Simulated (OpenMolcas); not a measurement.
# A workflow on CaI (SMILES [Ca][I])

Aim: a single-point energy (UHF/STO-3G), then the energy (CASSCF(11,9)/STO-3G), then the energy (CASPT2(11,9)/STO-3G) of CaI. 

The calculation is run with OpenMolcas 26.06.

**1. The molecule**

CaI has 2 atoms, charge 0, and is taken as a doublet. SMILES: `[Ca][I]`. The shape comes from GFN2-xTB, which is rough for such elements, and wasn't checked as a minimum.

Bond lengths: Ca1–I2 2.927 Å.

**2. The energy at UHF/STO-3G (RICD fitting, scramble 0.25) (run 1)**

Input file mol.xyz:

```xyz
2

Ca     0.000000     0.000000     0.000000
I      0.000000     0.000000     2.927200
```

Input file step1.inp:

```
&GATEWAY
 Coord
 mol.xyz
 Basis
 STO-3G
 Group
 NoSym
 RICD

&SEWARD

&SCF
 UHF
 Spin
 2
 Scramble
 0.25
 PrOrbitals
 0
```

Launch:

```sh
$ export MOLCAS_MEM=1860
$ pymolcas step1.inp > step1.log
```

The program printed:

```text
--- Start Module: gateway ---
[...]
--- Stop Module: gateway /rc=_RC_ALL_IS_WELL_ ---
--- Start Module: seward ---
[...]
      Basis functions           40
--- Stop Module: seward /rc=_RC_ALL_IS_WELL_ ---
--- Start Module: scf ---
[...]
       Convergence after  12 Iterations
[...]
::    Total SCF energy                              -7520.7372068652
[...]
      Total spin, S                                     0.5017016228
[...]
      Total electronic charge=   73.000000
      Total            charge=   -0.000000
[...]
      Dipole Moment (debye):
      Origin of the operator (angstrom)=    0.0000    0.0000    2.2262
                   X= -8.1526E-09               Y= -2.6919E-06               Z= -5.0525E+00           Total=  5.0525E+00
      Quadrupole Moment (debye*angstrom):
[...]
--- Stop Module: scf /rc=_RC_ALL_IS_WELL_ ---
[...]
```

It took 2.4 s on 1 thread of Arm Neoverse V1, shared host; peak memory 0.083 GiB.

**3. A single-point energy at CASSCF(11,9)/STO-3G (RICD fitting) (run 2)**

mol.xyz is that of step 2.

Input file step2.inp:

```
* CaI CASSCF
&GATEWAY
Coord
mol.xyz
Basis
STO-3G
Group
NoSym
RICD
&SEWARD
&RASSCF
FileOrb
$CurrDir/step1.UnaOrb
Spin
2
Nactel
11 0 0
Inactive
31
Ras2
9
OrbListing
Nothing
OrbAppear
Compact
```

Launch:

```sh
$ export MOLCAS_MEM=1860
$ pymolcas step2.inp > step2.log
```

The program printed:

```text
--- Start Module: gateway ---
[...]
--- Stop Module: gateway /rc=_RC_ALL_IS_WELL_ ---
--- Start Module: seward ---
[...]
      Basis functions           40
--- Stop Module: seward /rc=_RC_ALL_IS_WELL_ ---
--- Start Module: rasscf ---
[...]
      Number of active orbitals                  9
[...]
      Spin quantum number                      0.5
[...]
      Active orbitals                            9
[...]
      Number of CSFs                          6048
[...]
      Number of root(s) required                 1
[...]
      Convergence after 14 iterations
[...]
      printout of CI-coefficients larger than  0.05 for root  1
      energy=   -7520.751618
      conf/sym  111111111     Coeff  Weight
             1  22222u000  -0.98643 0.97304
            13  2222u0020  -0.05087 0.00259
            20  2222u0002  -0.05087 0.00259
      Natural orbitals and occupation numbers for root  1
      sym 1:   1.999137   1.999137   1.992475   1.992475   1.974122   0.997737   0.016080   0.014419   0.014419
      ************************************************************************************************************************
      *                                                    Final results                                                     *
[...]
::    RASSCF root number  1 Total energy:  -7520.75161803
[...]
      Total electronic charge=   73.000000
      Total            charge=   -0.000000
[...]
      Dipole Moment (debye):
      Origin of the operator (angstrom)=    0.0000    0.0000    2.2262
                   X=  2.3780E-06               Y= -1.0715E-04               Z= -3.9958E+00           Total=  3.9958E+00
      Quadrupole Moment (debye*angstrom):
[...]
--- Stop Module: rasscf /rc=_RC_ALL_IS_WELL_ ---
[...]
```

Wall time 3.9 s (1 thread of Arm Neoverse V1, shared host); peak memory 0.083 GiB.

**4. The energy at CASPT2(11,9)/STO-3G (RICD fitting, ipea shift 0.25 Eh, pt2 variant SS) (run 3)**

mol.xyz is that of step 3.

Input file step3.inp:

```
* CaI CASPT2
&gateway
coord=mol.xyz
basis=STO-3G
group=NoSym
ricd
&seward
&rasscf
fileorb=$CurrDir/step2.RasOrb
spin=2
nactel=11 0 0
inactive=31
ras2=9
orblisting=Nothing
orbappear=Compact
&caspt2
imaginary=0.2
```

Launch:

```sh
$ export MOLCAS_MEM=1860
$ pymolcas step3.inp > step3.log
```

The program printed:

```text
--- Start Module: gateway ---
[...]
--- Stop Module: gateway /rc=_RC_ALL_IS_WELL_ ---
[...]
      Basis functions           40
[...]
--- Start Module: rasscf ---
[...]
      Number of active orbitals                  9
[...]
      Spin quantum number                      0.5
[...]
      Active orbitals                            9
[...]
      Number of CSFs                          6048
[...]
      Number of root(s) required                 1
[...]
      Convergence after  6 iterations
[...]
      printout of CI-coefficients larger than  0.05 for root  1
      energy=   -7520.751618
      conf/sym  111111111     Coeff  Weight
             1  22222u000   0.98643 0.97304
            13  2222u0020   0.05087 0.00259
            20  2222u0002   0.05087 0.00259
      Natural orbitals and occupation numbers for root  1
      sym 1:   1.999137   1.999137   1.992475   1.992475   1.974122   0.997737   0.016080   0.014419   0.014419
      ************************************************************************************************************************
      *                                                    Final results                                                     *
[...]
::    RASSCF root number  1 Total energy:  -7520.75161804
[...]
      Total electronic charge=   73.000000
      Total            charge=   -0.000000
[...]
      Dipole Moment (debye):
      Origin of the operator (angstrom)=    0.0000    0.0000    2.2262
                   X= -1.6005E-05               Y= -4.9202E-05               Z= -3.9958E+00           Total=  3.9958E+00
      Quadrupole Moment (debye*angstrom):
[...]
--- Stop Module: rasscf /rc=_RC_ALL_IS_WELL_ ---
[...]
      E2 (Variational):          -0.0017871107
      Total energy:           -7520.7534051462
[...]
      Reference weight:           0.99929
[...]
::    CASPT2 Root  1     Total energy:  -7520.75340515
[...]
```

Run time: 4.5 s. Hardware: 1 thread of Arm Neoverse V1, shared host; peak memory 0.083 GiB.

**5. What came out**

```
                                                  quantity           value
                           run 1, UHF/STO-3G: total energy  -7520.73721 Eh
                          run 1, UHF/STO-3G: dipole moment          5.05 D
     run 1, UHF/STO-3G: HOMO energy (highest over α and β)        -4.88 eV
      run 1, UHF/STO-3G: LUMO energy (lowest over α and β)         2.69 eV
                                   run 1, UHF/STO-3G: ⟨S²⟩           0.753
                  run 2, CASSCF(11,9)/STO-3G: total energy  -7520.75162 Eh
run 2, CASSCF(11,9)/STO-3G: dipole moment (CASSCF density)          4.00 D
                  run 3, CASPT2(11,9)/STO-3G: total energy  -7520.75341 Eh
run 3, CASPT2(11,9)/STO-3G: dipole moment (CASSCF density)          4.00 D
```

In words: Relativity is left out (run 1, UHF/STO-3G) although the molecule holds a heavy atom. Relativity is left out (run 2, CASSCF(11,9)/STO-3G) although the molecule holds a heavy atom. Relativity is left out (run 3, CASPT2(11,9)/STO-3G) although the molecule holds a heavy atom.
